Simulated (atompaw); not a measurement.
**Germanium: generating and testing a PAW (atompaw) potential**

Task: generate the file, and judge it by its logarithmic derivatives, its ghosts and its cutoff.

The numbers are computed with atompaw 4.2.0.5 (PBE, scalar-relativistic, spin-unpolarised reference atom).

## Step 1: Starting point

The settings as typed:

```json
{
  "element": "germanium (Ge, Z = 32)",
  "type": "PAW",
  "frozen core": "[Ar]",
  "valence charge": "14",
  "reference configuration": "3d10 4s2 4p2",
  "partial waves": "4s (bound): rc 1.75 bohr; 4s channel at 3.7 Ry: rc 2.35 bohr; 4p (bound): rc 2.35 bohr; 4p channel at 0.1 Ry: rc 2.35 bohr; 3d (bound): rc 0.70 bohr; 3d channel at 2.2 Ry: rc 0.70 bohr",
  "local potential": "ultrasoft scheme with l = 3 at 0 Ry, radius 1.80 bohr",
  "core correction": "smooth core density matched at 2.00 bohr",
  "augmentation charge": "sinc compensation charge, radius 2.05 bohr; PAW radius 2.35 bohr; waves and projectors: custom rrkj vanderbiltortho"
}
```

The outer shells as boxes (Hund's rule for the drawing; the calculation is spin-unpolarised):

```
[Ar] core
3d [↑↓][↑↓][↑↓][↑↓][↑↓]
4s [↑↓]
4p [↑ ][↑ ][  ]
```

## Step 2: Generating the potential

The input, Ge.input:

```
Ge 32
GGA-PBE scalarrelativistic loggrid 1500 logderivrange -4 5 226
4 4 3 0 0 0
4 1 2
0 0 0
c
c
c
v
c
c
v
v
2
2.35 2.05 1.80 2.00
y
3.7
n
y
0.1
n
y
2.2
n
custom rrkj vanderbiltortho sinc
3 0 ultrasoft
1.75
2.35
2.35
2.35
0.70
0.70
PWSCFOUT
UPFDX 0.0125d0 UPFXMIN -7.d0 UPFZMESH 32.d0
END
```

Run with:

```console
$ atompaw < Ge.input > Ge.log
```

The output, the file Ge (summary file):

```text
 Completed calculations for Ge (AE)

 Exchange-correlation type: GGA, Perdew-Burke-Ernzerhof

 Radial integration grid is logarithmic 
 r0 =   2.6318935E-04 h =   8.4220592E-03   n =      1500 rmax =   8.0000000E+01

 Scalar relativistic calculation

 AEatom converged in  45 iterations
   nz     =  32.00
   delta  =       7.277161773879E-17

 All Electron Orbital energies:         
  n  l      occupancy      energy
  1  0      2.0000000E+00 -8.0563144E+02
  2  0      2.0000000E+00 -1.0082498E+02
  3  0      2.0000000E+00 -1.2383854E+01
  4  0      2.0000000E+00 -8.6224754E-01
  2  1      6.0000000E+00 -8.8103621E+01
  3  1      6.0000000E+00 -8.4979466E+00
  4  1      2.0000000E+00 -2.8630833E-01
  3  2      1.0000000E+01 -2.1543072E+00

 Total energy
   Total                    :    -4197.66637632372294

 ---
 Completed calculations for Ge (SC)

 Exchange-correlation type: GGA, Perdew-Burke-Ernzerhof

 Radial integration grid is logarithmic 
 r0 =   2.6318935E-04 h =   8.4220592E-03   n =      1500 rmax =   8.0000000E+01

 Scalar relativistic calculation

 SCatom converged in   3 iterations
   nz     =  32.00
   delta  =       1.432108483778E-17

 Valence Electron Orbital energies:         
  n  l      occupancy      energy
   4  0      2.0000000E+00 -8.6224754E-01
   4  1      2.0000000E+00 -2.8630833E-01
   3  2      1.0000000E+01 -2.1543072E+00

 Total energy
   Total                    :    -4197.66637632101083
   Valence                  :     -315.20932603732518

 PAW parameters: 
       lmax =            2
         rc =    2.3667033100257759     
        irc =         1082
   rc_shape =    2.0509556469435419     
    rc_vloc =    1.8075235167146584     
    rc_core =    1.9997784362637665     
   Vloc: Non norm-conserving form with l= 3;e=   0.0000E+00
   Projector type: RRKJ pseudization + Vanderbilt ortho.
   Sinc^2 compensation charge shape zeroed at   2.0510E+00

 Number of basis functions     6
 No.   n  nodes  l      Energy         Cp coeff         Occ
  1    4    3    0   -0.8622475E+00  0.3630138E+01  0.2000000E+01
  2  999    4    0    0.3700000E+01  0.1230800E+01  0.0000000E+00
  3    4    2    1   -0.2863083E+00  0.1158073E+04  0.2000000E+01
  4  999    3    1    0.1000000E+00  0.2566985E+03  0.0000000E+00
  5    3    0    2   -0.2154307E+01 -0.2629574E+01  0.1000000E+02
  6  999    1    2    0.2200000E+01 -0.7248930E+01  0.0000000E+00

 Eigenvalues of overlap operator (in the basis of projectors):
    1        4.19221812E-01
    2        8.63308981E-01
    3        1.36928634E+00
    4        8.31421614E+00
    5        2.81313729E+02
    6        7.81679050E+02

 Orbital leakage outside PAW augmentation regions
   orb  is_core?  %out_of_sphere
   1 0    T           0.00
   2 0    T           0.00
   3 0    T           0.00
   4 0    F          32.45
   2 1    T          -0.00
   3 1    T           0.01
   4 1    F          61.08
   3 2    F           0.38

 Summary of PAW energies
   Total valence energy     :   -315.20933257632515
   Smooth energy            :    143.23548313983241
   One center               :   -458.44481571615756
   Smooth kinetic           :    196.64300596448905
   Vloc energy              :    -38.32749523193997
   Smooth exch-corr         :    -19.70488394983772
   One-center xc            :   -139.28883799219653
```

Wall time 15 s (1 thread of Intel Xeon Platinum 8259CL at 2.50GHz, shared host).

Partial waves on a coarse radial grid (AE all-electron, PS pseudo):

| r (bohr) | 3d AE | 3d PS | 4p AE | 4p PS |
| --- | --- | --- | --- | --- |
| 0.090 | 0.1327 | 0.0255 | 0.1422 | 0.0038 |
| 0.181 | 0.4939 | 0.1802 | 0.0774 | 0.0153 |
| 0.271 | 0.8298 | 0.4791 | -0.0822 | 0.0338 |
| 0.362 | 1.0462 | 0.8214 | -0.2015 | 0.0592 |
| 0.452 | 1.1401 | 1.0606 | -0.2459 | 0.0902 |
| 0.542 | 1.1467 | 1.1389 | -0.2294 | 0.1260 |
| 0.633 | 1.0987 | 1.1000 | -0.1723 | 0.1661 |
| 0.723 | 1.0227 | 1.0227 | -0.0943 | 0.2085 |
| 0.813 | 0.9344 | 0.9344 | -0.0076 | 0.2524 |
| 0.904 | 0.8422 | 0.8422 | 0.0808 | 0.2972 |
| 0.994 | 0.7536 | 0.7536 | 0.1643 | 0.3408 |
| 1.085 | 0.6695 | 0.6695 | 0.2420 | 0.3833 |
| 1.175 | 0.5932 | 0.5932 | 0.3110 | 0.4228 |
| 1.265 | 0.5240 | 0.5240 | 0.3719 | 0.4593 |
| 1.356 | 0.4612 | 0.4612 | 0.4252 | 0.4925 |
| 1.446 | 0.4060 | 0.4060 | 0.4702 | 0.5215 |
| 1.537 | 0.3564 | 0.3564 | 0.5084 | 0.5466 |
| 1.627 | 0.3132 | 0.3132 | 0.5397 | 0.5675 |
| 1.717 | 0.2750 | 0.2750 | 0.5649 | 0.5844 |
| 1.808 | 0.2410 | 0.2410 | 0.5849 | 0.5978 |
| 1.898 | 0.2115 | 0.2115 | 0.5997 | 0.6077 |
| 1.988 | 0.1855 | 0.1855 | 0.6101 | 0.6146 |
| 2.079 | 0.1624 | 0.1624 | 0.6167 | 0.6188 |
| 2.169 | 0.1424 | 0.1424 | 0.6198 | 0.6205 |
| 2.260 | 0.1246 | 0.1246 | 0.6198 | 0.6199 |
| 2.350 | 0.1092 | 0.1092 | 0.6172 | 0.6172 |

## Step 3: Logarithmic derivatives

Taken from the files of the generation run. The phase is arctan(r·u′/u) with u = r·R, unwrapped, with energies in Ry. A pole is an energy at which the radial function vanishes at the test radius. The pseudo phase is shifted by a multiple of π to meet the all-electron one at the reference energy. Levels narrower than the energy grid can be missing from the poles. The last column is the largest difference on the grid between −1 and +1 Ry.

| channel | radius (bohr) | reference (Ry) | poles AE | poles PS | window around the reference with phases within 0.05 rad (Ry) | largest difference near zero (rad) |
| --- | --- | --- | --- | --- | --- | --- |
| s | 2.37 | -0.86 | 0.52 | 0.52 | the whole range | 0.001 |
| p | 2.37 | -0.29 | 1.78 | 1.77 | below 4.2 | 0.000 |
| d | 2.37 | -2.15 | -2.12, 4.00 | -2.12, 3.99 | the whole range | 0.002 |

Phases (rad) along the scan:

| E (Ry) | d AE | d PS | s AE | s PS |
| --- | --- | --- | --- | --- |
| -4.00 | 1.360 | 1.360 | 1.310 | 1.310 |
| -3.52 | 1.345 | 1.345 | 1.281 | 1.280 |
| -3.04 | 1.323 | 1.323 | 1.239 | 1.238 |
| -2.56 | 1.281 | 1.281 | 1.173 | 1.172 |
| -2.08 | -1.674 | -1.674 | 1.050 | 1.048 |
| -1.60 | -1.837 | -1.837 | 0.746 | 0.745 |
| -1.12 | -1.888 | -1.888 | -0.220 | -0.221 |
| -0.64 | -1.948 | -1.948 | -1.127 | -1.127 |
| -0.16 | -2.037 | -2.038 | -1.411 | -1.412 |
| 0.32 | -2.195 | -2.196 | -1.536 | -1.536 |
| 0.80 | -2.536 | -2.538 | -1.611 | -1.612 |
| 1.28 | -3.298 | -3.300 | -1.668 | -1.669 |
| 1.76 | -4.041 | -4.042 | -1.721 | -1.722 |
| 2.24 | -4.371 | -4.371 | -1.778 | -1.779 |
| 2.72 | -4.527 | -4.527 | -1.849 | -1.850 |
| 3.20 | -4.617 | -4.617 | -1.954 | -1.954 |
| 3.68 | -4.679 | -4.680 | -2.141 | -2.141 |
| 4.16 | -4.727 | -4.729 | -2.553 | -2.555 |
| 4.64 | -4.770 | -4.773 | -3.385 | -3.404 |

## Step 4: Cutoff and ghost test in a Bessel basis

This step uses the generator's waves and projectors in a separate script. Basis: spherical Bessel functions vanishing at 20 bohr, q² up to the cutoff; potential fixed at the reference.

All-electron valence levels (Ry): 4s -0.8622, 4p -0.2863, 3d -2.1543. The lowest levels of each channel (Ry) by cutoff; the last column sums, over occupied levels, occupation times the distance from the level at 400 Ry. A positive value at high cutoff is not a bound level.

| cutoff (Ry) | s #1 | p #1 | d #1 | f #1 | Σ f·Δε (mRy) |
| --- | --- | --- | --- | --- | --- |
| 8 | -0.8572 | -0.2840 | 0.0519 | 0.1080 | 22076.6 |
| 18 | -0.8620 | -0.2863 | 0.0500 | 0.1080 | 22042.9 |
| 35 | -0.8622 | -0.2863 | 0.0413 | 0.1080 | 21956.2 |
| 55 | -0.8622 | -0.2863 | -0.1645 | 0.1080 | 19898.1 |
| 90 | -0.8622 | -0.2863 | -1.1127 | 0.1080 | 10415.5 |
| 140 | -0.8622 | -0.2863 | -1.9951 | 0.1080 | 1591.5 |
| 230 | -0.8622 | -0.2863 | -2.1521 | 0.1080 | 21.9 |
| 400 | -0.8622 | -0.2863 | -2.1543 | 0.1080 | 0.0 |

The sum stays within 10 mRy only somewhere over 300 Ry and within 1 mRy only somewhere over 300 Ry. The sum leaves out empty levels, which can need more. Ghost test: no level below the all-electron spectrum of its channel (s, p, d, f tested).

## Step 5: What came out

```
                                                quantity                        value
               cutoffs for 10 and 1 mRy, occupied levels  over 300 Ry and over 300 Ry
                                            bound ghosts                   none found
largest phase difference near zero energy, channels read                    0.002 rad
         lowest eigenvalue of the overlap (Bessel basis)                    0.698 (p)
        share of valence orbitals outside the PAW sphere     4s 32 %, 4p 61 %, 3d 0 %
                                                UPF file                      written
```

**Reading.** By its cutoff, over 300 Ry for the looser tolerance, it is very hard. The slowest occupied level is 3d: taken alone it needs over 300 Ry to come within 1 mRy, against 12 Ry for 4s. The Bessel-basis test finds no level below the valence levels. Near zero energy the phases of the channels with partial waves agree within 0.002 rad. These are tests on the free atom; a crystal test is still owed.
